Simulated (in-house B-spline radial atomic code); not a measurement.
# Rn¹¹⁺: density, ELF and screening along the radius

Aim: the shell structure of Rn¹¹⁺ in the radial density, the electron localisation function and the screened nuclear charge, under several settings.

Program: in-house B-spline radial atomic code version 1. Level of theory: several methods, spin-polarised, as named in each step; spherical all-electron atom at the radial basis limit. These are calculated values, not measurements, unless marked.

## (1) The system

```
element       : radon (Z = 86)
charge        : +11
electrons     : 75
configuration : [Xe] 4f14 5d7
nucleus       : point (non-relativistic runs) or finite (X2C runs)
```

Outer shells as boxes (Hund's rule):

[Xe] 4f14 5d7
```
[Xe] core
4f [↑↓][↑↓][↑↓][↑↓][↑↓][↑↓][↑↓]
5d [↑↓][↑↓][↑ ][↑ ][↑ ]
```

Where spins are not typed, each open shell is filled with up spins first.

## (2) PBE, X2C, [Xe] 4f14 5d7

Settings of the run:

```ini
Z = 86
electrons = 75.0
configuration = [Xe] 4f14 5d7
hamiltonian = x2c
method = pbe,pbe
spin_polarised = True
nucleus = fermi
rms_radius = 5.6915
mass_number = 222
atomic_mass = 222.017576017
speed_of_light = 137.035999084
```

Launch:

```bash
$ python run_scf.py task.json out
```

task.json lists these runs, among others, and the program works through them in turn.

Main fields of the result record, rounded:

```text
{
  "status": "converged",
  "scf [iteration, energy, orbital gradient]": [
    [1, -23513.2764616, 1.24],
    [2, -23523.2326547, 0.546],
    [3, -23528.1529197, 0.116],
    [4, -23528.2795823, 0.0362],
    [5, -23528.2932424, 0.0106],
    [6, -23528.2943544, 0.00175],
    [7, -23528.2943977, 0.000199],
    [8, -23528.2943981, 1.75e-06],
    [9, -23528.2943981, 2.71e-07]
  ],
  "energy [hartree]": {"total": -23528.2943981, "kinetic": 27916.0091048, "nuclear": -59505.595433, "coulomb": 8485.13971343, "xc": -423.847783254},
  "orbitals [hartree, bohr; first row names the columns]": [
    ["name", "occ", "eps", "<r>", "<r^2>", "<1/r>", "r_max"],
    ["1s up", 1.0, -3614.4145, 0.014144, 0.00028584, 123.88, 0.0080847],
    ["1s down", 1.0, -3614.4145, 0.014144, 0.00028584, 123.88, 0.0080847],
    ["2s up", 1.0, -663.49183, 0.062306, 0.0046682, 29.373, 0.053218],
    ["2s down", 1.0, -663.47248, 0.062305, 0.0046681, 29.373, 0.053218],
    ["2p up", 3.0, -567.22828, 0.057251, 0.0040298, 22.648, 0.044124],
    ["2p down", 3.0, -567.21226, 0.05725, 0.0040297, 22.649, 0.044124],
    ["3s up", 1.0, -167.7448, 0.16253, 0.030378, 10.46, 0.15093],
    ["3s down", 1.0, -167.73695, 0.16253, 0.030376, 10.46, 0.15094],
    ["3p up", 3.0, -140.36261, 0.16489, 0.031655, 8.7014, 0.15143],
    ["3p down", 3.0, -140.35392, 0.16489, 0.031653, 8.7015, 0.15144],
    ["3d up", 5.0, -112.55576, 0.15048, 0.026494, 7.963, 0.12374],
    ["3d down", 5.0, -112.54135, 0.15048, 0.026494, 7.9628, 0.12375],
    ["4s up", 1.0, -44.975982, 0.3564, 0.14351, 4.3854, 0.33797],
    ["4s down", 1.0, -44.958329, 0.35642, 0.14352, 4.3844, 0.33801],
    ["4p up", 3.0, -35.938424, 0.38002, 0.1642, 3.7461, 0.35687],
    ["4p down", 3.0, -35.92191, 0.38, 0.16417, 3.7456, 0.35693],
    ["4d up", 5.0, -25.575277, 0.39821, 0.1828, 3.3319, 0.36233],
    ["4d down", 5.0, -25.555909, 0.39807, 0.18263, 3.3323, 0.3624],
    ["5s up", 1.0, -13.744359, 0.75895, 0.64294, 1.8798, 0.71746],
    ["5s down", 1.0, -13.646173, 0.75703, 0.63996, 1.8876, 0.71572],
    ["5p up", 3.0, -11.008601, 0.84398, 0.79711, 1.6063, 0.79094],
    ["5p down", 3.0, -10.895321, 0.84248, 0.79485, 1.6115, 0.78893],
    ["4f up", 7.0, -14.488524, 0.40548, 0.1943, 2.9594, 0.32039],
    ["4f down", 7.0, -14.465764, 0.40488, 0.19357, 2.9621, 0.3204],
    ["5d up", 5.0, -7.7824092, 0.98584, 1.0947, 1.3322, 0.90442],
    ["5d down", 2.0, -7.6623437, 0.98706, 1.0987, 1.3322, 0.90269]
  ],
  "sum_r [bohr^k]": {"-1": 723.9262, "1": 29.44108, "2": 20.0938},
  "radius_at_0.001 [bohr]": 2.259,
  "radius_enclosing_fraction [bohr]": {"0.5": 0.3075, "0.9": 0.8932, "0.99": 1.458},
  "slater [hartree]": {
    "F0(5p up,5p up)": 1.0631,
    "F2(5p up,5p up)": 0.57658,
    "F0(5p up,5p down)": 1.0641,
    "F2(5p up,5p down)": 0.57666,
    "F0(5p up,5d up)": 0.97596,
    "F2(5p up,5d up)": 0.51338,
    "G1(5p up,5d up)": 0.63703,
    "G3(5p up,5d up)": 0.40322,
    "F0(5p up,5d down)": 0.9754,
    "F2(5p up,5d down)": 0.51259,
    "F0(5p down,5p down)": 1.065,
    "F2(5p down,5p down)": 0.57674,
    "F0(5p down,5d up)": 0.97661,
    "F2(5p down,5d up)": 0.51301,
    "F0(5p down,5d down)": 0.97605,
    "F2(5p down,5d down)": 0.51223,
    "G1(5p down,5d down)": 0.63566,
    "G3(5p down,5d down)": 0.40191,
    "F0(5d up,5d up)": 0.91073,
    "F2(5d up,5d up)": 0.48826,
    "F4(5d up,5d up)": 0.33399,
    "F0(5d up,5d down)": 0.9102,
    "F2(5d up,5d down)": 0.48745,
    "F4(5d up,5d down)": 0.33325,
    "F0(5d down,5d down)": 0.90966,
    "F2(5d down,5d down)": 0.48665,
    "F4(5d down,5d down)": 0.33252
  }
}
```

Run time: 0.31 s. Hardware: 1 thread, shared host.

radius_at_0.001 is where the density falls to 0.001 electrons per bohr³.

Fields along the radius, from the same record (one point in 2):

```tsv
r (bohr)	4πr²n (1/bohr)	ELF	screened charge r·V (e)	reduced gradient s	4πr²(n↑−n↓)
0.00270	72.95	0.9987	84.13	0.7316	-0.0006840
0.00407	99.76	0.9966	83.25	0.6884	-0.0009034
0.00612	121.9	0.9872	82.03	0.6956	-0.001051
0.00921	127.9	0.9267	80.33	0.7445	-0.001034
0.0139	114.8	0.6038	78.01	0.7585	-0.0005337
0.0209	107.9	0.3175	74.86	0.5068	0.003978
0.0314	138.7	0.5626	70.62	0.2807	0.03530
0.0472	165.3	0.7379	65.14	0.3947	0.1716
0.0711	134.4	0.4091	58.40	0.4510	0.4779
0.107	145.4	0.5341	50.31	0.2036	0.5427
0.161	137.0	0.6492	41.33	0.4286	0.004487
0.242	91.57	0.3249	32.18	0.2229	0.7165
0.365	103.1	0.7182	23.28	0.3218	0.8152
0.549	44.04	0.3467	17.01	0.5624	0.3660
0.826	26.71	0.6519	13.00	0.4221	4.019
1.24	8.623	0.5264	11.27	1.139	2.364
1.87	0.5002	0.03349	11.01	4.397	0.1780
2.82	0.002560	0.00005	11.00	36.47	0.0009589
```

## (3) Hartree-Fock, X2C, [Xe] 4f14 5d7

Changes to the settings of step 2:

```diff
@@ -4,3 +4,3 @@
 hamiltonian = x2c
-method = pbe,pbe
+method = hf
 spin_polarised = True
```

From the record:

```text
{
  "status": "converged",
  "iterations": 10,
  "energy [hartree]": {"total": -23522.1061133, "kinetic": 27903.3985144, "nuclear": -59494.3611783, "coulomb": 8485.9463641, "exact_exchange": -417.089813565},
  "orbitals [hartree, bohr; first row names the columns]": [
    ["name", "occ", "eps", "<r>"],
    ["1s up", 1.0, -3643.5205, 0.014139],
    ["1s down", 1.0, -3643.5207, 0.014139],
    ["2s up", 1.0, -674.97749, 0.06226],
    ["2s down", 1.0, -674.93985, 0.062259],
    ["2p up", 3.0, -576.86375, 0.057264],
    ["2p down", 3.0, -576.82349, 0.057262],
    ["3s up", 1.0, -173.37754, 0.16226],
    ["3s down", 1.0, -173.36301, 0.16225],
    ["3p up", 3.0, -145.10739, 0.16473],
    ["3p down", 3.0, -145.09008, 0.16471],
    ["3d up", 5.0, -116.3261, 0.15055],
    ["3d down", 5.0, -116.28937, 0.15058],
    ["4s up", 1.0, -47.866785, 0.35608],
    ["4s down", 1.0, -47.820508, 0.35618],
    ["4p up", 3.0, -38.408844, 0.37892],
    ["4p down", 3.0, -38.362425, 0.37899],
    ["4d up", 5.0, -27.449893, 0.39675],
    ["4d down", 5.0, -27.380515, 0.39728],
    ["5s up", 1.0, -14.788006, 0.76663],
    ["5s down", 1.0, -14.517212, 0.76259],
    ["5p up", 3.0, -11.851293, 0.84726],
    ["5p down", 3.0, -11.489465, 0.84489],
    ["4f up", 7.0, -15.607425, 0.40451],
    ["4f down", 7.0, -15.567132, 0.40339],
    ["5d up", 5.0, -8.2113763, 0.98475],
    ["5d down", 2.0, -8.0297994, 0.98882]
  ],
  "sum_r [bohr^k]": {"-1": 723.7435, "1": 29.43341, "2": 20.08283}
}
```

It took 0.53 s on 1 thread, shared host.

The record's radial tables, every 4th point:

```tsv
r (bohr)	4πr²n (1/bohr)	ELF	screened charge r·V (e)	reduced gradient s	4πr²(n↑−n↓)
0.00270	72.86	0.9987	84.13	0.7306	-0.001295
0.00612	121.9	0.9873	82.03	0.6950	-0.001928
0.0139	114.8	0.6041	78.01	0.7592	-0.001212
0.0314	138.7	0.5626	70.62	0.2802	0.03342
0.0712	134.2	0.4071	58.37	0.4511	0.4895
0.161	137.1	0.6507	41.33	0.4295	-0.01001
0.365	103.6	0.7204	23.27	0.3206	0.8078
0.827	26.61	0.6564	12.99	0.4189	4.089
1.87	0.4908	0.03262	11.01	4.476	0.1691
```

## (4) AM05, X2C, [Xe] 4f14 5d7

Changes to the settings of step 3:

```diff
@@ -4,3 +4,3 @@
 hamiltonian = x2c
-method = hf
+method = am05
 spin_polarised = True
```

From the record:

```text
{
  "status": "converged",
  "iterations": 9,
  "energy [hartree]": {"total": -23515.3098157, "kinetic": 27889.9002792, "nuclear": -59478.6086275, "coulomb": 8484.13544641, "xc": -410.736913755},
  "orbitals [hartree, bohr; first row names the columns]": [
    ["name", "occ", "eps", "<r>"],
    ["1s up", 1.0, -3611.3696, 0.014155],
    ["1s down", 1.0, -3611.3692, 0.014155],
    ["2s up", 1.0, -663.015, 0.062344],
    ["2s down", 1.0, -662.99607, 0.062344],
    ["2p up", 3.0, -567.05547, 0.057267],
    ["2p down", 3.0, -567.03941, 0.057266],
    ["3s up", 1.0, -167.61669, 0.16265],
    ["3s down", 1.0, -167.60674, 0.16265],
    ["3p up", 3.0, -140.32086, 0.16497],
    ["3p down", 3.0, -140.31031, 0.16496],
    ["3d up", 5.0, -112.55464, 0.15051],
    ["3d down", 5.0, -112.53958, 0.15051],
    ["4s up", 1.0, -44.916501, 0.35664],
    ["4s down", 1.0, -44.89844, 0.35664],
    ["4p up", 3.0, -35.905356, 0.38028],
    ["4p down", 3.0, -35.887467, 0.38023],
    ["4d up", 5.0, -25.566556, 0.3984],
    ["4d down", 5.0, -25.545544, 0.39823],
    ["5s up", 1.0, -13.744242, 0.75857],
    ["5s down", 1.0, -13.651436, 0.75693],
    ["5p up", 3.0, -11.006436, 0.84372],
    ["5p down", 3.0, -10.901083, 0.84228],
    ["4f up", 7.0, -14.497011, 0.4055],
    ["4f down", 7.0, -14.472709, 0.4049],
    ["5d up", 5.0, -7.7810856, 0.98529],
    ["5d down", 2.0, -7.6687185, 0.98584]
  ],
  "sum_r [bohr^k]": {"-1": 723.5485, "1": 29.43923, "2": 20.0842}
}
```

Wall time 0.3 s (1 thread, shared host).

Fields along the radius, from the same record (one point in 4):

```tsv
r (bohr)	4πr²n (1/bohr)	ELF	screened charge r·V (e)	reduced gradient s	4πr²(n↑−n↓)
0.00270	72.81	0.9987	84.13	0.7314	-0.0006150
0.00612	121.8	0.9872	82.03	0.6953	-0.0009565
0.0139	114.8	0.6045	78.01	0.7582	-0.0004749
0.0314	138.6	0.5621	70.62	0.2810	0.03571
0.0711	134.5	0.4096	58.40	0.4507	0.4793
0.161	137.0	0.6489	41.33	0.4279	0.004598
0.364	103.2	0.7179	23.34	0.3193	0.8260
0.825	26.73	0.6500	13.00	0.4221	3.995
1.87	0.4924	0.03294	11.01	4.453	0.1765
```

## (5) RPBE, X2C, [Xe] 4f14 5d7

Changes to the settings of step 4:

```diff
@@ -4,3 +4,3 @@
 hamiltonian = x2c
-method = am05
+method = rpbe,pbe
 spin_polarised = True
```

From the record:

```text
{
  "status": "converged",
  "iterations": 9,
  "energy [hartree]": {"total": -23529.174472, "kinetic": 27918.4725184, "nuclear": -59508.1929411, "coulomb": 8485.28784201, "xc": -424.74189134},
  "orbitals [hartree, bohr; first row names the columns]": [
    ["name", "occ", "eps", "<r>"],
    ["1s up", 1.0, -3614.5527, 0.014143],
    ["1s down", 1.0, -3614.5528, 0.014143],
    ["2s up", 1.0, -663.5264, 0.062302],
    ["2s down", 1.0, -663.50698, 0.062302],
    ["2p up", 3.0, -567.20618, 0.057252],
    ["2p down", 3.0, -567.19018, 0.057251],
    ["3s up", 1.0, -167.75329, 0.16252],
    ["3s down", 1.0, -167.74561, 0.16252],
    ["3p up", 3.0, -140.35576, 0.16489],
    ["3p down", 3.0, -140.34721, 0.16488],
    ["3d up", 5.0, -112.55066, 0.15048],
    ["3d down", 5.0, -112.53619, 0.15048],
    ["4s up", 1.0, -44.979003, 0.35637],
    ["4s down", 1.0, -44.961723, 0.3564],
    ["4p up", 3.0, -35.936936, 0.38],
    ["4p down", 3.0, -35.920974, 0.37999],
    ["4d up", 5.0, -25.572713, 0.39818],
    ["4d down", 5.0, -25.553916, 0.39806],
    ["5s up", 1.0, -13.742753, 0.75912],
    ["5s down", 1.0, -13.644133, 0.7571],
    ["5p up", 3.0, -11.007942, 0.84403],
    ["5p down", 3.0, -10.893453, 0.8424],
    ["4f up", 7.0, -14.484648, 0.40548],
    ["4f down", 7.0, -14.462355, 0.40488],
    ["5d up", 5.0, -7.7816858, 0.98547],
    ["5d down", 2.0, -7.659597, 0.98679]
  ],
  "sum_r [bohr^k]": {"-1": 723.9671, "1": 29.43839, "2": 20.08767}
}
```

Run time: 0.31 s. Hardware: 1 thread, shared host.

The record's radial tables, every 4th point:

```tsv
r (bohr)	4πr²n (1/bohr)	ELF	screened charge r·V (e)	reduced gradient s	4πr²(n↑−n↓)
0.00270	72.97	0.9987	84.13	0.7316	-0.0006992
0.00612	121.9	0.9872	82.03	0.6956	-0.001077
0.0139	114.8	0.6037	78.01	0.7586	-0.0005886
0.0314	138.7	0.5626	70.62	0.2807	0.03512
0.0711	134.4	0.4091	58.40	0.4511	0.4780
0.161	137.0	0.6492	41.33	0.4286	0.004608
0.365	103.2	0.7183	23.28	0.3217	0.8158
0.826	26.72	0.6522	12.99	0.4215	4.020
1.87	0.5005	0.03343	11.01	4.373	0.1764
```

## (6) r2SCAN, non-rel., [Xe] 4f14 5d6 6p1

Settings of the run:

```ini
Z = 86
electrons = 75.0
configuration = [Xe] 4f14 5d6 6p1
hamiltonian = nr
method = r2scan
spin_polarised = True
```

From the record:

```text
{
  "status": "converged",
  "iterations": 8,
  "energy [hartree]": {"total": -21834.3189595, "kinetic": 21829.9402323, "nuclear": -51382.5278724, "coulomb": 8103.38511472, "xc": -385.116434021},
  "orbitals [hartree, bohr; first row names the columns]": [
    ["name", "occ", "eps", "<r>"],
    ["1s up", 1.0, -3217.1385, 0.017595],
    ["1s down", 1.0, -3217.1355, 0.017595],
    ["2s up", 1.0, -555.4425, 0.073826],
    ["2s down", 1.0, -555.39642, 0.073826],
    ["2p up", 3.0, -535.96029, 0.062327],
    ["2p down", 3.0, -535.92507, 0.062326],
    ["3s up", 1.0, -141.03971, 0.18476],
    ["3s down", 1.0, -141.02901, 0.18474],
    ["3p up", 3.0, -131.68839, 0.17562],
    ["3p down", 3.0, -131.67533, 0.1756],
    ["3d up", 5.0, -114.26624, 0.15276],
    ["3d down", 5.0, -114.23795, 0.15276],
    ["4s up", 1.0, -38.476127, 0.39898],
    ["4s down", 1.0, -38.454286, 0.399],
    ["4p up", 3.0, -34.25053, 0.40027],
    ["4p down", 3.0, -34.223662, 0.40026],
    ["4d up", 5.0, -26.434567, 0.40075],
    ["4d down", 5.0, -26.39709, 0.40061],
    ["5s up", 1.0, -12.48653, 0.83804],
    ["5s down", 1.0, -12.274513, 0.83647],
    ["5p up", 3.0, -10.910352, 0.87584],
    ["5p down", 3.0, -10.693485, 0.87412],
    ["4f up", 7.0, -15.769172, 0.39747],
    ["4f down", 7.0, -15.725708, 0.39667],
    ["5d up", 5.0, -8.1746878, 0.97224],
    ["5d down", 1.0, -7.9478326, 0.96993],
    ["6p up", 1.0, -5.016432, 1.7063]
  ],
  "sum_r [bohr^k]": {"-1": 597.4713, "1": 30.73479, "2": 22.78308}
}
```

Run time: 0.36 s. Hardware: 1 thread, shared host.

Meta-GGA runs start from a PBE run whose iterations are not counted.

Fields along the radius, from the same record (one point in 4):

```tsv
r (bohr)	4πr²n (1/bohr)	ELF	screened charge r·V (e)	reduced gradient s	4πr²(n↑−n↓)
0.00311	32.62	0.9983	84.16	0.4295	-0.0001607
0.00737	88.80	0.9881	81.81	0.5351	0.0005573
0.0175	106.9	0.6060	76.99	0.6800	0.01567
0.0415	143.4	0.6364	67.80	0.2764	0.1638
0.0985	133.4	0.3951	52.78	0.2746	0.8657
0.234	93.20	0.3081	33.46	0.3205	0.8295
0.555	42.60	0.3385	17.31	0.6156	0.7157
1.32	6.654	0.3636	11.38	1.229	2.823
3.12	0.02661	0.02089	11.00	11.93	0.02652
```

## (7) The runs side by side

| run | total energy (hartree) | highest level (eV) | radius holding 50 / 90 / 99 % (bohr) | radius at n = 0.001 (bohr) | ELF minima on the full grid (bohr) |
| --- | --- | --- | --- | --- | --- |
| PBE, X2C, [Xe] 4f14 5d7 | -23528.2944 | -208.50 | 0.307 / 0.893 / 1.46 | 2.26 | 0.021, 0.087, 0.24, 0.55 |
| Hartree-Fock, X2C, [Xe] 4f14 5d7 | -23522.1061 | -218.50 | 0.308 / 0.894 / 1.46 | 2.25 | 0.021, 0.087, 0.24, 0.55 |
| AM05, X2C, [Xe] 4f14 5d7 | -23515.3098 | -208.68 | 0.307 / 0.893 / 1.46 | 2.25 | 0.021, 0.087, 0.24, 0.55 |
| RPBE, X2C, [Xe] 4f14 5d7 | -23529.1745 | -208.43 | 0.307 / 0.893 / 1.46 | 2.26 | 0.021, 0.087, 0.24, 0.55 |
| r2SCAN, non-rel., [Xe] 4f14 5d6 6p1 | -21834.3190 | -136.50 | 0.314 / 0.926 / 1.68 | 2.76 | 0.027, 0.099, 0.23, 0.56, 1.6 |

What this shows: In the first run ELF has 4 minima on the grid, which mark the borders between shells. On the record's full grid the screened charge (r times the electrostatic potential) falls from 85.8 near the nucleus to 11.00 at 3.5 bohr; far out it tends to the net charge, 11. The radius that holds 99 % of the electrons runs from 1.46 bohr (AM05, X2C, [Xe] 4f14 5d7) to 1.68 bohr (r2SCAN, non-rel., [Xe] 4f14 5d6 6p1). The grid is coarse (about 23 % a step), so the places of minima are rough. For X2C runs ELF uses the non-relativistic kinetic energy density, and the fields carry no picture-change correction.
